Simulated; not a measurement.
# Ta3O: the cost of one run

Method: DFT PBE, scalar-relativistic, plane waves, PAW.

2 further runs of the same task are left out: 2 set aside as unsound or not needed.

**1. The system as given**

The structure is cubic, space group Fm-3m (No. 225). The conventional cell has a = 4.220 Å, b = 4.220 Å, c = 4.220 Å, α = 90.00°, β = 90.00°, γ = 90.00°. Ta (site symmetry m-3m) has 12 Ta at 2.98 Å as nearest neighbours.

Structure file:

```cif
data_structure
_symmetry_space_group_name_H-M 'Fm-3m'
_symmetry_Int_Tables_number 225
_cell_length_a 4.2200
_cell_length_b 4.2200
_cell_length_c 4.2200
_cell_angle_alpha 90.000
_cell_angle_beta 90.000
_cell_angle_gamma 90.000
_cell_volume 75.15
loop_
_atom_site_label
_atom_site_type_symbol
_atom_site_symmetry_multiplicity
_atom_site_Wyckoff_symbol
_atom_site_fract_x
_atom_site_fract_y
_atom_site_fract_z
_atom_site_occupancy
Ta1 Ta 4 a 0.00000 0.00000 0.00000 1
```

Source of the structure: the Crystallography Open Database.

**6. Plan of the scan**

Atoms count from 1 in the order of the input.

O is moved over the surface cell; relaxed at each place: the height of the adsorbate's atoms; substrate rigid; the origin of the map has the adsorbate above Ta3.

- position of O4 along the first surface vector, from above Ta3: 6 values from 0.000 to 0.833, periodic
- position of O4 along the second surface vector, from above Ta3: 6 values from 0.000 to 0.833, periodic

Relaxed at each point: the height of the adsorbate's atoms; substrate rigid. Points are written as (first, second).

The two vectors of the plane (Å): (2.986, 0.000, 0.000); (-1.493, 2.586, 0.000).

(The set-up runs are not shown.)

**7. Grid point (0/6, 0/6) of the map's two axes**

Input file input.yaml:

```yaml
crystal:
  lattice:
    - [2.9861803524, 0.0, 0.0]
    - [-1.4930901762, 2.5861080454, 0.0]
    - [0.0, 0.0, 20.3075821371]
  atoms:
    - { symbol: Ta, position: [0.6666666667, 0.3333333333, 0.1969707655] }
    - { symbol: Ta, position: [0.3333333333, 0.6666666667, 0.3153261451] }
    - { symbol: Ta, position: [0.0, 0.0, 0.433709049] }
    - { symbol: O, position: [0.0, 0.0, 0.5499218007] }
basis:
  ecutwfc: 420
kpoints:
  mp_grid: { grid: [9, 9, 1] }
hamiltonian:
  xc: pbe
  pseudopotentials: { kind: paw, paw: { folder: soft_1 } }
scf:
  occupations: { method: gaussian, width: 0.1 }
output:
  forces: true
  eigenvalues: true
relax:
  adjacent_minimum: "off"
  f_tol: 0.025
  max_steps: 16
  constraints: [{ sites: [0, 1, 2] }, { sites: [3], fix: xy }]
efield:
  axis: 3
  dipole_correction: true
  ramp_width: 0.04
```

Run with:

```bash
$ dft run input.yaml --threads 1 --pin off --max-ram 3072MiB --backend cpu --events-out ev --progress --plain --runs-dir out
```

**Question.** How long does this run take on 1 thread of AMD EPYC 9R45 (Zen 5), shared host, and how much memory does it need?

About 11 s, with a peak of 0.43 GiB.
